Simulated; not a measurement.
# SiO2 (alpha-quartz): relaxing cell and atoms and elastic constants, part 2 of 2

The task, for SiO2 (alpha-quartz): 2 runs in a chain (relaxing cell and atoms and elastic constants).

DFT r2SCAN, scalar-relativistic, plane waves, PAW.

### Step 3. Elastic constants

It takes the final geometry of step 2.

input.yaml reads:

```yaml
crystal:
  lattice:
    - [4.9207756807, 0.0, 0.0]
    - [-2.4603878403, 4.2615167458, 0.0]
    - [0.0, 0.0, 5.4165648317]
  atoms:
    - { symbol: Si, position: [0.4690101111, 0.0, 0.6666666667] }
    - { symbol: Si, position: [0.0, 0.4690101111, 0.3333333333] }
    - { symbol: Si, position: [0.5309898889, 0.5309898889, 0.0] }
    - { symbol: O, position: [0.4131937083, 0.2689605314, 0.7846348765] }
    - { symbol: O, position: [0.7310394686, 0.1442331769, 0.4513015432] }
    - { symbol: O, position: [0.8557668231, 0.5868062917, 0.1179682098] }
    - { symbol: O, position: [0.2689605314, 0.4131937083, 0.2153651235] }
    - { symbol: O, position: [0.1442331769, 0.7310394686, 0.5486984568] }
    - { symbol: O, position: [0.5868062917, 0.8557668231, 0.8820317902] }
scf:
  occupations: { method: fixed }
output:
  forces: true
  stress: true
  eigenvalues: true
  polarization: {}
hamiltonian:
  xc: r2scan
basis:
  ecutwfc: 600
kpoints:
  mp_grid: { grid: [4, 4, 4] }
elastic:
  mode: relaxed_ion
  stencil: two_point
```

Launch:

```bash
dft run input.yaml --threads 2 --pin off --max-ram 6144MiB --backend cpu --events-out ev --progress --plain --runs-dir out
```

What it wrote:

```text
Warning: RAYON_NUM_THREADS=2 ignored (pool sized by the plan → 2); use --threads N
Engine: dft, aarch64-unknown-linux-gnu
Pseudopotentials: kind: paw
Pseudopotential: Si, paw, valence charge 4, recommended cutoff 500 eV (meta_gga), Si.paw
Pseudopotential: O, paw, valence charge 6, recommended cutoff 500 eV (meta_gga), O.paw
Functional definition: r2SCAN
  parameter k0 = 0.174
  parameter k1 = 0.065
  parameter a1 = 4.9479
  exchange = r2scan_x(k0 = k0, k1 = k1, a1 = a1)
  correlation = r2scan_c
Crystal: 9 atoms, lattice volume = 113.585 Å³
Basis set: ecut = 600 eV, 3753 PW (Γ), exchange–correlation on 160×160×180 points (64 copies of the dense FFT grid, shifted against one another)
Bands: 33, of which v1, the nominal top of the filled ones, is band 24 counted from 1 (23 counted from 0)
Symmetry: 6 space group operations
Space group: P3221 (ITA 154), of the structure as read, at distance tolerance 4.8e-5 Å
k-points: 13 of 64 (time reversal used)
Non-local potential: Si, projectors of the file, l = 0: 2, l = 1: 2, l = 2: 2
Non-local potential: O, projectors of the file, l = 0: 2, l = 1: 2, l = 2: 1
PAW form: soft (Blöchl's): semilocal exchange-correlation on the pseudo side does not see the compensation charge
PAW frozen core: Si, regenerated for the run's functional (the file was generated under x = pbe(κ = 0.804, μ = 0.2195149727645171), c = pbe(β = 0.06672455060314922))
PAW frozen core: O, regenerated for the run's functional (the file was generated under x = pbe(κ = 0.804, μ = 0.2195149727645171), c = pbe(β = 0.06672455060314922))
PAW one-centre angular grid: Si, 302 points (default); XC on 160 Gauss nodes
PAW one-centre angular grid: O, 302 points (default); XC on 160 Gauss nodes
Initial density: superposition of atomic densities (neutral atoms: chi_scale 0, normalization atom), corrected by the library's trained network
Initial wavefunctions: pseudopotential atomic-orbital guess
Functional: x = r2scan, c = r2scan; τ floored in thin density (d = 2e-4 eV/Å³)
SCF iter   1: F=—  HF=-5340.061135 eV  |F-HF|=—  |Δ(HF+E_count)|=         —  Δρ=7.16e-3  dr2=5.51e-2  dr2_τ=7.80e-1  ethr=1.77e-3  ⟨swp⟩=4.9  Hψ=1962  notcnv=0  defer=83
preconditioner: auto → Resta (q_TF=auto, 2.363 Å⁻¹)  ε∞=2.8  [insulator: Δε(μ)=6.650 eV  Ē_g=18.200 eV  n_scr=22 (ndim 8)  ℏωp=24.1 eV  f_vac=0.112  ε∞_Penn≈2.8]
SCF iter   2: F=—  HF=-5340.313418 eV  |F-HF|=—  |Δ(HF+E_count)|=   2.52e-1  Δρ=4.85e-3  dr2=1.85e-2  dr2_τ=1.06e-3  ethr=1.15e-4  ⟨swp⟩=3.0  Hψ=913  notcnv=0  defer=91
SCF iter   3: F=—  HF=-5340.309926 eV  |F-HF|=—  |Δ(HF+E_count)|=   3.49e-3  Δρ=5.45e-4  dr2=1.11e-4  dr2_τ=1.49e-4  ethr=3.86e-5  ⟨swp⟩=2.0  Hψ=658  notcnv=0  defer=90
SCF iter   4: F=—  HF=-5340.310048 eV  |F-HF|=—  |Δ(HF+E_count)|=   1.22e-4  Δρ=2.05e-4  dr2=2.22e-5  dr2_τ=2.21e-6  ethr=2.31e-7  ⟨swp⟩=2.0  Hψ=736  notcnv=0  defer=90
SCF iter   5: F=—  HF=-5340.310053 eV  |F-HF|=—  |Δ(HF+E_count)|=   4.51e-6  Δρ=7.21e-5  dr2=5.84e-6  dr2_τ=3.25e-7  ethr=4.62e-8  ⟨swp⟩=2.0  Hψ=693  notcnv=0  defer=74
SCF iter   6: F=—  HF=-5340.310052 eV  |F-HF|=—  |Δ(HF+E_count)|=   7.91e-7  Δρ=3.47e-5  dr2=1.45e-6  dr2_τ=2.28e-8  ethr=1.22e-8  ⟨swp⟩=2.1  Hψ=684  notcnv=0  defer=38
SCF iter   7: F=—  HF=-5340.310090 eV  |F-HF|=—  |Δ(HF+E_count)|=   3.84e-5  Δρ=6.29e-6  dr2=4.53e-8  dr2_τ=1.20e-9  ethr=3.01e-9  ⟨swp⟩=3.0  Hψ=819  notcnv=0  defer=36
SCF iter   8: F=—  HF=-5340.310090 eV  |F-HF|=—  |Δ(HF+E_count)|=   6.03e-9  Δρ=3.11e-7  dr2=1.06e-10  dr2_τ=1.59e-11  ethr=9.43e-11  ⟨swp⟩=2.0  Hψ=678  notcnv=0  defer=36
SCF iter   9: F=—  HF=-5340.310090 eV  |F-HF|=—  |Δ(HF+E_count)|=  1.71e-10  Δρ=1.19e-7  dr2=1.54e-11  dr2_τ=5.37e-13  ethr=2.21e-13 (applied; sched 1.00e-12)  ⟨swp⟩=2.0  Hψ=695  notcnv=0  defer=36
SCF iter  10: F=-5340.310090 eV  HF=-5340.310090 eV  |F-HF|=0.00e0  |Δ(HF+E_count)|=    0.00e0  Δρ=6.05e-9  dr2=4.18e-14  dr2_τ=4.38e-15  ethr=1.00e-12  ⟨swp⟩=13.8  Hψ=2882  notcnv=0
SCF 1 converged in 10 iterations: F = -5340.310090 eV  dr2 = 4.18e-14
relax step   1: F+E_penalty+E_count = -5340.31009023 eV  Δ(F+E_penalty+E_count) = +0.000e0 eV  max|allowed force component| = 2.583e-4 eV/Å  Δτ_max = 0.0000 Å  (10 SCF iters, accepted)
[... from here on, the SCF cycles and remarks between the steps are left out ...]
relax step   2: F+E_penalty+E_count = -5340.31009024 eV  Δ(F+E_penalty+E_count) = -7.582e-9 eV  max|allowed force component| = 2.131e-4 eV/Å  Δτ_max = 0.0000 Å  (7 SCF iters, accepted)
relax step   3: F+E_penalty+E_count = -5340.31009025 eV  Δ(F+E_penalty+E_count) = -9.980e-9 eV  max|allowed force component| = 2.161e-4 eV/Å  Δτ_max = 0.0000 Å  (7 SCF iters, accepted)
relax step   4: F+E_penalty+E_count = -5340.31009025 eV  Δ(F+E_penalty+E_count) = -3.408e-9 eV  max|allowed force component| = 1.719e-5 eV/Å  Δτ_max = 0.0000 Å  (6 SCF iters, accepted)
relax step   1: F+E_penalty+E_count = -5340.30957405 eV  Δ(F+E_penalty+E_count) = +0.000e0 eV  max|allowed force component| = 5.619e-2 eV/Å  Δτ_max = 0.0000 Å  (11 SCF iters, accepted)
relax step   2: F+E_penalty+E_count = -5340.30973011 eV  Δ(F+E_penalty+E_count) = -1.561e-4 eV  max|allowed force component| = 3.351e-2 eV/Å  Δτ_max = 0.0010 Å  (10 SCF iters, accepted)
relax step   3: F+E_penalty+E_count = -5340.30995410 eV  Δ(F+E_penalty+E_count) = -2.240e-4 eV  max|allowed force component| = 2.498e-3 eV/Å  Δτ_max = 0.0070 Å  (11 SCF iters, accepted)
relax step   4: F+E_penalty+E_count = -5340.30995493 eV  Δ(F+E_penalty+E_count) = -8.356e-7 eV  max|allowed force component| = 3.228e-4 eV/Å  Δτ_max = 0.0003 Å  (9 SCF iters, accepted)
relax step   5: F+E_penalty+E_count = -5340.30995494 eV  Δ(F+E_penalty+E_count) = -5.591e-9 eV  max|allowed force component| = 2.263e-5 eV/Å  Δτ_max = 0.0000 Å  (7 SCF iters, accepted)
relax step   1: F+E_penalty+E_count = -5340.30959867 eV  Δ(F+E_penalty+E_count) = +0.000e0 eV  max|allowed force component| = 5.534e-2 eV/Å  Δτ_max = 0.0000 Å  (11 SCF iters, accepted)
relax step   2: F+E_penalty+E_count = -5340.30975322 eV  Δ(F+E_penalty+E_count) = -1.546e-4 eV  max|allowed force component| = 3.302e-2 eV/Å  Δτ_max = 0.0010 Å  (10 SCF iters, accepted)
relax step   3: F+E_penalty+E_count = -5340.30997499 eV  Δ(F+E_penalty+E_count) = -2.218e-4 eV  max|allowed force component| = 2.202e-3 eV/Å  Δτ_max = 0.0070 Å  (11 SCF iters, accepted)
relax step   4: F+E_penalty+E_count = -5340.30997571 eV  Δ(F+E_penalty+E_count) = -7.190e-7 eV  max|allowed force component| = 2.577e-4 eV/Å  Δτ_max = 0.0002 Å  (8 SCF iters, accepted)
relax step   5: F+E_penalty+E_count = -5340.30997572 eV  Δ(F+E_penalty+E_count) = -6.895e-9 eV  max|allowed force component| = 1.984e-5 eV/Å  Δτ_max = 0.0000 Å  (7 SCF iters, accepted)
relax step   1: F+E_penalty+E_count = -5340.30963262 eV  Δ(F+E_penalty+E_count) = +0.000e0 eV  max|allowed force component| = 3.271e-2 eV/Å  Δτ_max = 0.0000 Å  (9 SCF iters, accepted)
relax step   2: F+E_penalty+E_count = -5340.30973275 eV  Δ(F+E_penalty+E_count) = -1.001e-4 eV  max|allowed force component| = 2.374e-2 eV/Å  Δτ_max = 0.0006 Å  (8 SCF iters, accepted)
relax step   3: F+E_penalty+E_count = -5340.30989654 eV  Δ(F+E_penalty+E_count) = -1.638e-4 eV  max|allowed force component| = 5.864e-3 eV/Å  Δτ_max = 0.0027 Å  (10 SCF iters, accepted)
relax step   4: F+E_penalty+E_count = -5340.30991726 eV  Δ(F+E_penalty+E_count) = -2.072e-5 eV  max|allowed force component| = 9.863e-4 eV/Å  Δτ_max = 0.0013 Å  (10 SCF iters, accepted)
relax step   5: F+E_penalty+E_count = -5340.30991741 eV  Δ(F+E_penalty+E_count) = -1.510e-7 eV  max|allowed force component| = 5.339e-5 eV/Å  Δτ_max = 0.0001 Å  (8 SCF iters, accepted)
relax step   6: F+E_penalty+E_count = -5340.30991741 eV  Δ(F+E_penalty+E_count) = -4.711e-10 eV  max|allowed force component| = 4.228e-7 eV/Å  Δτ_max = 0.0000 Å  (6 SCF iters, accepted)
relax step   1: F+E_penalty+E_count = -5340.30965076 eV  Δ(F+E_penalty+E_count) = +0.000e0 eV  max|allowed force component| = 3.230e-2 eV/Å  Δτ_max = 0.0000 Å  (9 SCF iters, accepted)
relax step   2: F+E_penalty+E_count = -5340.30975006 eV  Δ(F+E_penalty+E_count) = -9.930e-5 eV  max|allowed force component| = 2.351e-2 eV/Å  Δτ_max = 0.0006 Å  (8 SCF iters, accepted)
relax step   3: F+E_penalty+E_count = -5340.30991266 eV  Δ(F+E_penalty+E_count) = -1.626e-4 eV  max|allowed force component| = 5.725e-3 eV/Å  Δτ_max = 0.0027 Å  (10 SCF iters, accepted)
relax step   4: F+E_penalty+E_count = -5340.30993367 eV  Δ(F+E_penalty+E_count) = -2.102e-5 eV  max|allowed force component| = 9.933e-4 eV/Å  Δτ_max = 0.0013 Å  (10 SCF iters, accepted)
relax step   5: F+E_penalty+E_count = -5340.30993385 eV  Δ(F+E_penalty+E_count) = -1.755e-7 eV  max|allowed force component| = 4.894e-5 eV/Å  Δτ_max = 0.0001 Å  (8 SCF iters, accepted)
relax step   1: F+E_penalty+E_count = -5340.30983313 eV  Δ(F+E_penalty+E_count) = +0.000e0 eV  max|allowed force component| = 6.181e-2 eV/Å  Δτ_max = 0.0000 Å  (11 SCF iters, accepted)
relax step   2: F+E_penalty+E_count = -5340.30992413 eV  Δ(F+E_penalty+E_count) = -9.100e-5 eV  max|allowed force component| = 3.659e-2 eV/Å  Δτ_max = 0.0006 Å  (9 SCF iters, accepted)
relax step   3: F+E_penalty+E_count = -5340.31001099 eV  Δ(F+E_penalty+E_count) = -8.686e-5 eV  max|allowed force component| = 4.649e-3 eV/Å  Δτ_max = 0.0032 Å  (11 SCF iters, accepted)
relax step   4: F+E_penalty+E_count = -5340.31001301 eV  Δ(F+E_penalty+E_count) = -2.013e-6 eV  max|allowed force component| = 8.205e-4 eV/Å  Δτ_max = 0.0006 Å  (9 SCF iters, accepted)
relax step   5: F+E_penalty+E_count = -5340.31001307 eV  Δ(F+E_penalty+E_count) = -6.308e-8 eV  max|allowed force component| = 1.379e-4 eV/Å  Δτ_max = 0.0001 Å  (8 SCF iters, accepted)
relax step   6: F+E_penalty+E_count = -5340.31001307 eV  Δ(F+E_penalty+E_count) = -2.014e-9 eV  max|allowed force component| = 2.475e-5 eV/Å  Δτ_max = 0.0000 Å  (7 SCF iters, accepted)
relax step   1: F+E_penalty+E_count = -5340.30983279 eV  Δ(F+E_penalty+E_count) = +0.000e0 eV  max|allowed force component| = 6.183e-2 eV/Å  Δτ_max = 0.0000 Å  (11 SCF iters, accepted)
relax step   2: F+E_penalty+E_count = -5340.30992351 eV  Δ(F+E_penalty+E_count) = -9.073e-5 eV  max|allowed force component| = 3.663e-2 eV/Å  Δτ_max = 0.0006 Å  (9 SCF iters, accepted)
relax step   3: F+E_penalty+E_count = -5340.31001007 eV  Δ(F+E_penalty+E_count) = -8.655e-5 eV  max|allowed force component| = 4.544e-3 eV/Å  Δτ_max = 0.0032 Å  (11 SCF iters, accepted)
relax step   4: F+E_penalty+E_count = -5340.31001209 eV  Δ(F+E_penalty+E_count) = -2.025e-6 eV  max|allowed force component| = 7.553e-4 eV/Å  Δτ_max = 0.0006 Å  (9 SCF iters, accepted)
relax step   5: F+E_penalty+E_count = -5340.31001215 eV  Δ(F+E_penalty+E_count) = -5.487e-8 eV  max|allowed force component| = 1.325e-4 eV/Å  Δτ_max = 0.0001 Å  (8 SCF iters, accepted)
relax step   6: F+E_penalty+E_count = -5340.31001215 eV  Δ(F+E_penalty+E_count) = -1.633e-9 eV  max|allowed force component| = 2.213e-5 eV/Å  Δτ_max = 0.0000 Å  (7 SCF iters, accepted)
iter 1 solved again at ethr=1.00e-12 eV; its pass at ethr=3.10e-3 eV (dr2=2.40e-13 eV) is discarded
SCF iter   1: F=—  HF=-5340.310012 eV  |F-HF|=—  |Δ(HF+E_count)|=         —  Δρ=3.73e-9  dr2=1.22e-14  dr2_τ=3.97e-15  ethr=1.00e-12  ⟨swp⟩=2.7  Hψ=3197  notcnv=0  defer=54
SCF iter   2: F=-5340.310012 eV  HF=-5340.310012 eV  |F-HF|=9.09e-13  |Δ(HF+E_count)|=  9.09e-13  Δρ=1.78e-9  dr2=2.82e-15  dr2_τ=1.07e-16  ethr=1.00e-12  ⟨swp⟩=4.1  Hψ=2566  notcnv=0
SCF 45 converged in 2 iterations: F = -5340.310012 eV  dr2 = 2.82e-15
NSCF: frozen V_eff on 26 k-points
NSCF: frozen V_eff on 15 k-points
SCF converged after 2 iterations
Free energy (F): -5340.310090 eV
Harris-Foulkes:  -5340.310090 eV  (|F-HF|=1.82e-12)
Internal energy: -5340.310090 eV  (E = F + TS)
E sigma→0 (E₀):  -5340.310090 eV
Fermi energy:    2.015692 eV
--- Per-component energies (eV) ---
  E_band       = -241.944212
  E_kinetic    = 1215.988183
  E_local      = -2954.485458  (includes V_loc(G=0)·N_el)
  E_nonlocal   = 353.470279
  E_hartree    = 1063.237988
  E_xc         = -600.589812
  E_vxc        = -794.904373  (∫ρ·V_xc dr)
  E_paw        = -2525.473803  (= ΣΔE_a)
  E_vpaw       = -238.407717  (= ΣTr[D̂ρ^β])
  E_aug_tail   = 0.003831  (compensation charges beyond the density's cutoff)
  E_vtau       = 49.915069  (kinetic-family band-sum trace: ∫τ·v_τ [+ j·A + Jᵃ·Aᵃ] dr)
  E_ewald      = -1892.040354
  E_core_change = -0.420944  (= ΣΔE_core)
  E_smearing   = -0.000000  (= −TS)
  E_closure    = 0.000000  (closes the sum)
  Σ components = -5340.310090   (vs F -5340.310090, Δ=0.00e0)
--- Forces (eV/Å), atoms counted from 1 ---
  atom   1  Si    -0.00001714     0.00000000    -0.00000000
  atom   2  Si     0.00000857    -0.00001484     0.00000000
  atom   3  Si     0.00000857     0.00001484     0.00000000
  atom   4  O     -0.00000470    -0.00000245    -0.00000767
  atom   5  O      0.00000447    -0.00000284    -0.00000767
  atom   6  O      0.00000023     0.00000529    -0.00000767
  atom   7  O      0.00000023    -0.00000529     0.00000767
  atom   8  O     -0.00000470     0.00000245     0.00000767
  atom   9  O      0.00000447     0.00000284     0.00000767
  max |Σ_I F_I| component: 5.38e-17 eV/Å
--- Stress (GPa, compression-positive) ---
       -0.000750       0.000000      -0.000000
        0.000000      -0.000750       0.000000
       -0.000000       0.000000      -0.003680
  P = ⅓ Tr σ = -0.0017 GPa (-0.017 kbar)
--- Band table (eV; the first three rows and the last of 13) ---
  k-point 0: bands = ["-18.3255", "-16.8220", "-16.8220", "-16.1984", "-16.1737", "-16.1737", "-6.2425", "-6.2425", "-3.4253", "-3.3896", "-3.2193", "-3.2193", "-0.9268", "-0.9268", "-0.6936", "-0.4259", "0.5545", "0.5545", "0.5815", "1.0204", "1.0204", "1.3271", "1.7362", "1.7362", "8.6391", "12.1266", "12.1266", "12.6520", "12.6520", "13.9749", "14.6210", "15.2448", "15.6336"]
[... 3 lines left out ...]
--- Elastic constants: 3 strain directions × 2 members + reference (group order 6) ---
  dense FFT box of the reference and of every strained cell: 40×40×45
  strains applied: 11, 33, 23; error gains: componentwise 1.00 (the most a stress slope's error grows in a printed constant), spectral 1.41 (1 for all six strains in a standard setting)
  reference relaxed by the batch: 4 steps; max|allowed force component| 2.58e-4 eV/Å at the deck's positions, 1.72e-5 at the last accepted step, 1.71e-5 by the solve of record
  largest displacement 2.5e-5 Å; the constants are those of the deck's cell at these positions:
  atoms:
    - { symbol: Si, position: [0.46901320846506894, -2.323109285373902e-22, 0.6666666666666666] }
    - { symbol: Si, position: [0.0, 0.46901320846506905, 0.3333333333333333] }
    - { symbol: Si, position: [0.5309867915349311, 0.530986791534931, -1.3236858894167088e-22] }
    - { symbol: O, position: [0.4131881699869788, 0.2689560144935653, 0.7846355712843509] }
    - { symbol: O, position: [0.7310439855064346, 0.14423215549341356, 0.4513022379510176] }
    - { symbol: O, position: [0.8557678445065864, 0.586811830013021, 0.11796890461768425] }
    - { symbol: O, position: [0.2689560144935653, 0.41318816998697894, 0.21536442871564898] }
    - { symbol: O, position: [0.14423215549341348, 0.7310439855064346, 0.5486977620489824] }
    - { symbol: O, position: [0.5868118300130211, 0.8557678445065864, 0.8820310953823156] }
  C = ∂σ_k/∂η_j (tension-positive GPa; Voigt order 11 22 33 23 13 12):
        86.172      8.524     11.997     18.294      0.000     -0.000
         8.524     86.172     11.997    -18.294     -0.000      0.000
        12.017     12.017    106.249      0.000     -0.000      0.000
        18.300    -18.300     -0.000     59.173      0.000     -0.000
         0.000     -0.000     -0.000      0.000     59.173     18.300
        -0.000      0.000     -0.000     -0.000     18.294     38.824
  reference stress σ⁰ (GPa):      0.001      0.001      0.004     -0.000      0.000     -0.000
  C* (energy form; C + prestress term) asymmetry max|C*_kj − C*_jk| = 2.303e-2 GPa — a small one proves nothing (zero by symmetry where the batch's group is 432, −43m or m−3m); a large one is finite-difference/SCF noise where every solve meets its electron count
  moduli (Voigt/Reuss/Hill, GPa): K = 38.19/37.71/37.95   G = 47.84/40.55/44.19   E = 95.50   ν = 0.081
  mechanically stable: yes (min eigenvalue of sym C = 28.06 GPa)
  e, the proper piezoelectric tensor (elastic.mode: relaxed_ion; C/m²; rows x y z; Voigt order 11 22 33 23 13 12):
       0.16872   -0.16872   -0.00000    0.04573   -0.00000   -0.00000
      -0.00000    0.00000    0.00000   -0.00000   -0.04573   -0.16872
      -0.00000   -0.00000    0.00000    0.00000   -0.00000   -0.00000
  ±, each entry's uncertainty from the finite density of the strings (C/m²), an estimate: the size of the correction for it that the entry includes:
       0.00182    0.00182    0.00000    0.00096    0.00000    0.00000
       0.00000    0.00000    0.00000    0.00000    0.00096    0.00182
       0.00000    0.00000    0.00000    0.00000    0.00000    0.00000
  the group's symmetry takes up to 2.0e-8 C/m² out of the measured responses: error of the strings' finite density and of the mesh across them, as far as it breaks the symmetry (raise kpoints.mp_grid and any string_points); the largest step of a string from the reference is 0.002 rad
  strain η (Voigt 11):  stress-route row diagonal C_11 = 86.17 GPa, energy-path curvature d²(F+E_count+ΔE)/dδ²/Ω₀ = 86.23 GPa
         δ    σ_11 (GPa)             F (eV)   n_scf  n_hpsi   n_pw
    -2.000e-3      -0.1713       -5340.3099549       2    6036   3792   relax 5 steps, max|allowed force component| 2.26e-5 eV/Å
     2.000e-3       0.1733       -5340.3099757       2    6027   3816   relax 5 steps, max|allowed force component| 1.98e-5 eV/Å
  strain η (Voigt 33):  stress-route row diagonal C_33 = 106.25 GPa, energy-path curvature d²(F+E_count+ΔE)/dδ²/Ω₀ = 106.31 GPa
         δ    σ_33 (GPa)             F (eV)   n_scf  n_hpsi   n_pw
    -2.000e-3      -0.2096       -5340.3099174       2    3259   3800   relax 6 steps, max|allowed force component| 4.23e-7 eV/Å
     2.000e-3       0.2154       -5340.3099338       2    3248   3824   relax 5 steps, max|allowed force component| 4.89e-5 eV/Å
  strain η (Voigt 23):  stress-route row diagonal C_44 = 59.17 GPa, energy-path curvature d²(F+E_count+ΔE)/dδ²/Ω₀ = 59.18 GPa
         δ    σ_23 (GPa)             F (eV)   n_scf  n_hpsi   n_pw
    -2.000e-3      -0.1180       -5340.3100131       2    6024   3806   relax 6 steps, max|allowed force component| 2.47e-5 eV/Å
     2.000e-3       0.1187       -5340.3100121       2    6013   3806   relax 6 steps, max|allowed force component| 2.21e-5 eV/Å
--- Formal polarisation (Berry phase): one branch of a lattice of values; only differences between neighbouring runs are physical ---
  axis  mesh            electronic          ionic      p = total  spread (rad)  least overlap  resolved gap  δp at fixed H ≤   (phases in cycles; p mod 2; gap in eV; gap and δp judge the states as solved, not the mesh's step, its correction or the SCF's stop)
  b1    4×4×4           0.00000000    22.00000000    22.00000000      0.001029         0.9499        6.9029           2.1e-6
  b2    4×4×4           0.00000000    22.00000000    22.00000000      0.001029         0.9499        6.9029           2.1e-6
  b3    4×4×4           0.00000000    22.00000000    22.00000000      0.000000         0.9688        6.9029           1.7e-6
  quantum along a1:   0.08664467 e/Å² =   138.820065 µC/cm²
  quantum along a2:   0.08664467 e/Å² =   138.820065 µC/cm²
  quantum along a3:   0.09537449 e/Å² =   152.806779 µC/cm²
  P = (  0.47654568,   0.82540134,   1.04911939) e/Å² = (  763.510359,  1322.438734,  1680.874573) µC/cm²  (mod the quanta)
```

It took 14 min on 2 threads of Arm Neoverse N1, shared host; peak memory 0.71 GiB.

Derived from the tensor and the density, 2.635 g/cm³, with v_l = √((B+4G/3)/ρ), v_t = √(G/ρ), v_m = [(2/v_t³+1/v_l³)/3]^(−1/3) and Θ = (ħ/k_B)·v_m·(6π²n/V)^(1/3):

| quantity | value |
| --- | --- |
| bulk modulus B | 37.9 GPa |
| shear modulus G | 44.2 GPa |
| B/G | 0.86 |
| universal anisotropy index | 0.91 |
| sound speeds v_l, v_t | 6063, 4095 m/s |
| Debye temperature Θ | 571 K |

Young's modulus by Cartesian direction:

| direction | E (GPa) |
| --- | --- |
| (1, 0, 0) | 77 |
| (0, 1, 0) | 77 |
| (0, 0, 1) | 103 |
| (1, 1, 0) | 77 |
| (1, 0, 1) | 100 |
| (0, 1, 1) | 81 |
| (1, 1, 1) | 116 |

Proper relaxed-ion piezoelectric tensor e (C/m²; columns xx yy zz yz xz xy; signs follow the cell's orientation):

```
x    0.169 -0.169  0.000  0.046  0.000  0.000
y    0.000  0.000  0.000  0.000 -0.046 -0.169
z    0.000  0.000  0.000  0.000  0.000  0.000
```

Strain coefficients d = e·C⁻¹ (pC/N):

```
x    2.33 -2.33  0.00 -0.67  0.00  0.00
y    0.00  0.00  0.00  0.00  0.67 -4.66
z    0.00  0.00  0.00  0.00  0.00  0.00
```

### Step 4. Summary of results

The summary covers parts 1 to 2.

| step | volume (Å³/atom) | pressure (GPa) | energy (eV) | gap on the mesh (eV) | time |
| --- | --- | --- | --- | --- | --- |
| 2 | 12.62 | 0.0 | -5340.310 | 6.62 | 94 s |

| quantity | value |
| --- | --- |
| relaxed cell, step 2 | a = 4.921 Å, b = 4.921 Å, c = 5.417 Å, α = 90.00°, β = 90.00°, γ = 120.00° |
| C11, C12, C44 (relaxed-ion) | 86, 9, 59 GPa |
| C33, C13, C66 (relaxed-ion) | 106, 12, 39 GPa |
| B, G, E (Hill) (relaxed-ion) | 38, 44, 96 GPa |
| Poisson ratio (relaxed-ion) | 0.08 |
| Debye temperature | 571 K |
| largest piezoelectric component e, in size (relaxed-ion) | 0.17 C/m² |

What this shows: The tensor is positive definite (least eigenvalue 28 GPa), so the crystal resists every homogeneous strain. By Pugh's rule of thumb B/G = 0.86 (under 1.75) points to a brittle solid; Young's modulus ranges from about 68 to 131 GPa with direction. Lacking a centre of inversion, it is piezoelectric, with |d| up to 4.7 pC/N.

These are semilocal Kohn-Sham gaps, which aren't the measured quantity. Such gaps usually fall short of the measured ones.
